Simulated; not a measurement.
# At (hcp): a single-point run

Wanted: a converged single-point run for At (hcp), and a check of what comes out. The structure is shown as the input types it.

Program: an electronic-structure code. Level of theory: DFT r2SCAN, scalar-relativistic, plane waves, PAW. These are calculated values, not measurements.

1 further run of the same task is left out (set aside as unsound or not needed).

## 1. The structure to begin with

It takes space group P6_3/mmc (No. 194, hexagonal). Conventional cell: a = 3.518 Å, b = 3.518 Å, c = 8.463 Å, α = 90.00°, β = 90.00°, γ = 120.00°. At (site symmetry -6m2) is surrounded by 6 At at 3.52 Å.

As a file:

```
At
1.0
     3.51839    0.00000    0.00000
    -1.75920    3.04702    0.00000
     0.00000    0.00000    8.46318
At
2
Direct
  0.33333 0.66667 0.75000
  0.66667 0.33333 0.25000
```

## 2. Input and run

Contents of input.yaml:

```yaml
crystal:
  lattice:
    - [3.51839283797, 1.077350070808e-10, 0.0]
    - [-1.759196419079, 3.047017578122, 0.0]
    - [0.0, 0.0, 8.4631756096]
  atoms:
    - { symbol: At, position: [0.3333333333333, 0.6666666666667, 0.75], spin: 2.0 }
    - { symbol: At, position: [0.6666666666667, 0.3333333333333, 0.25] }
basis:
  ecutwfc: 600
  ecutrho_ratio: 5
kpoints:
  mp_grid: { grid: [14, 14, 6] }
hamiltonian:
  xc: r2scan
scf:
  occupations: { method: gaussian, width: 0.05 }
  max_iter: 80
output:
  forces: true
  stress: true
```

The run is started by

```bash
dft run input.yaml --threads 2 --pin off --max-ram 3072MiB --backend cpu --events-out ev --progress --plain --runs-dir out
```

Standard output:

```text
Error: inconsistent input (magnetization.spin_polarized): false but per-atom `spin:`, `per_species`, `initial_magnetization`, `magnetic_field`, or `spin_locking` is set
```

Run time: 0.04 s. Hardware: 2 threads of Arm Neoverse N1, shared host; peak memory 0.03 GiB.

## 3. Diagnosis

The run ended at the input check. It says: «inconsistent input (magnetization.spin_polarized): false but per-atom `spin:`, `per_species`, `initial_magnetization`, `magnetic_field`, or `spin_locking` is set»

Starting moments are given, but spin polarisation is off.

Fix: make the spin settings agree.

## 4. Again, with the input mended

Besides the cure, the input differs in scf.max_iter, kpoints.band_path, scf.n_extra_bands, output requests.

Contents of input.yaml:

```yaml
crystal:
  lattice:
    - [3.518392838, 1.0e-10, 0.0]
    - [-1.7591964191, 3.0470175781, 0.0]
    - [0.0, 0.0, 8.4631756096]
  atoms:
    - { symbol: At, position: [0.3333333333, 0.6666666667, 0.75] }
    - { symbol: At, position: [0.6666666667, 0.3333333333, 0.25] }
basis:
  ecutwfc: 600
  ecutrho_ratio: 5
kpoints:
  mp_grid: { grid: [14, 14, 6] }
  band_path:
    path:
      - [[0.0, 0.0, 0.0], [0.5, 0.0, 0.0], [0.33333333, 0.33333333, 0.0], [0.0, 0.0, 0.0], [0.0, 0.0, 0.5], [0.5, 0.0, 0.5], [0.33333333, 0.33333333, 0.5], [0.0, 0.0, 0.5]]
      - [[0.5, 0.0, 0.5], [0.5, 0.0, 0.0]]
      - [[0.33333333, 0.33333333, 0.5], [0.33333333, 0.33333333, 0.0]]
    npoints: 14
hamiltonian:
  xc: r2scan
scf:
  occupations: { method: gaussian, width: 0.05 }
  n_extra_bands: 10
output:
  forces: true
  stress: true
  eigenvalues: true
  populations: true
  dos: { projected: true, de: 0.02, nscf_kmesh: { grid: [21, 21, 9] } }
  bader: true
  write_density: true
  write_potential: true
  elf: true
  volumetric_format: npy
```

The run is started by

```bash
dft run input.yaml --threads 2 --pin off --max-ram 3072MiB --backend cpu --events-out ev --progress --plain --runs-dir out
```

Excerpt of the output:

```text
[...]
Basis set: ecut = 600 eV, 2967 PW (Γ), exchange–correlation on 128×128×320 points (64 copies of the dense FFT grid, shifted against one another)
[...]
k-points: 96 of 1176
[...]
SCF iter   1: F=—  HF=-35532.087259 eV  |F-HF|=—  |Δ(HF+E_count)|=         —  Δρ=1.15e-2  dr2=1.53e-1  dr2_τ=6.95e-3  ethr=3.08e-4  ⟨swp⟩=3.1  Hψ=19729  notcnv=0
preconditioner: auto → LDOS  [metal: Δε(μ)=0.018 eV  Ē_g=14.402 eV  σ=0.050 eV  W_gap=0.20  n_scr=24 (ndim 8)  ℏωp=14.6 eV  f_vac=0.212  D(μ)=2.43/eV (n_scr^D=22)  β→1.0]
SCF iter   2: F=—  HF=-35532.035725 eV  |F-HF|=—  |Δ(HF+E_count)|=   5.15e-2  Δρ=3.54e-3  dr2=7.14e-3  dr2_τ=2.41e-3  ethr=3.05e-4  ⟨swp⟩=3.9  Hψ=6952  notcnv=0  defer=8
[...]
SCF iter   6: F=—  HF=-35532.038993 eV  |F-HF|=—  |Δ(HF+E_count)|=   1.09e-6  Δρ=1.27e-5  dr2=1.42e-7  dr2_τ=8.62e-9  ethr=1.13e-8  ⟨swp⟩=2.0  Hψ=4752  notcnv=0  defer=202
SCF iter   7: F=-35532.038993 eV  HF=-35532.038993 eV  |F-HF|=2.80e-9  |Δ(HF+E_count)|=   1.35e-7  Δρ=1.84e-6  dr2=1.81e-9  dr2_τ=4.11e-10  ethr=2.00e-10  ⟨swp⟩=14.6  Hψ=25462  notcnv=0
[...]
SCF converged after 7 iterations
Free energy (F): -35532.038993 eV
[...]
E sigma→0 (E₀):  -35532.037413 eV
[...]
Fermi energy:    7.299262 eV
[...]
  P = ⅓ Tr σ = -0.0205 GPa (-0.205 kbar)
[...]
```

It took 2.4 min on 2 threads of Arm Neoverse N1, shared host; peak memory 1.1 GiB.

Density in a lattice plane of the grid's cell (edges 3.52 and 8.46 Å, at 0.333 of the third edge), which holds At.

Values in e/Å³, 12 rows by 6 columns:
```
 0.06  0.08  0.06  0.03  0.02  0.03
 0.24  0.36  0.24  0.10  0.05  0.10
 0.43  0.72  0.42  0.16  0.08  0.16
 0.24  0.36  0.24  0.10  0.06  0.10
 0.06  0.08  0.06  0.03  0.02  0.03
 0.02  0.02  0.02  0.02  0.03  0.02
 0.06  0.03  0.06  0.16  0.23  0.16
 0.24  0.09  0.24  1.18  3.91  1.17
 0.42  0.15  0.42  6.69 34.27  6.66
 0.24  0.09  0.24  1.17  3.78  1.17
 0.06  0.03  0.06  0.16  0.24  0.16
 0.02  0.02  0.02  0.02  0.03  0.02
```
Columns run along the first of these edges and rows up along the second, over one cell in 6 and 12 even steps from the bottom left corner. Atoms in the plane (fractional): At at (0.67, 0.25).

ELF in the same plane.

Ten even steps from '0' (0.01) to '9' (0.76):
```
1231000000
6786310002
7888620015
7667631126
6556641136
7667631126
7888620015
6786310002
1332000000
0000001100
1000378975
6104899999
7326865568
7436655465
6436561045
7436655455
7326865568
6104899999
1000378974
0000000100
```
Columns run along the first of these edges and rows up along the second, over one cell in 10 and 20 even steps from the bottom left corner. Atoms in the plane (fractional): At at (0.67, 0.25).

Both are smooth fields of the valence electrons: close to the nuclei they are not physical.

Outside the cores ELF peaks at 0.79 beside At, off the lines to its neighbours, 1.4 Å from At; 0.49 in the shell around At, 0.6 Å from At.

## 5. Outcome

| quantity | value |
| --- | --- |
| first try | refused |
| cause | moments without spin polarisation |
| second try | converged, 7 SCF cycles |
| energy (zero set by the potentials) | -35532.0390 eV |
| pressure | -0.02 GPa |
| gap on the mesh | none (metal on this mesh) |
| largest force | 0.000 eV/Å |

In words: With the input mended the run converges in 7 SCF cycles.
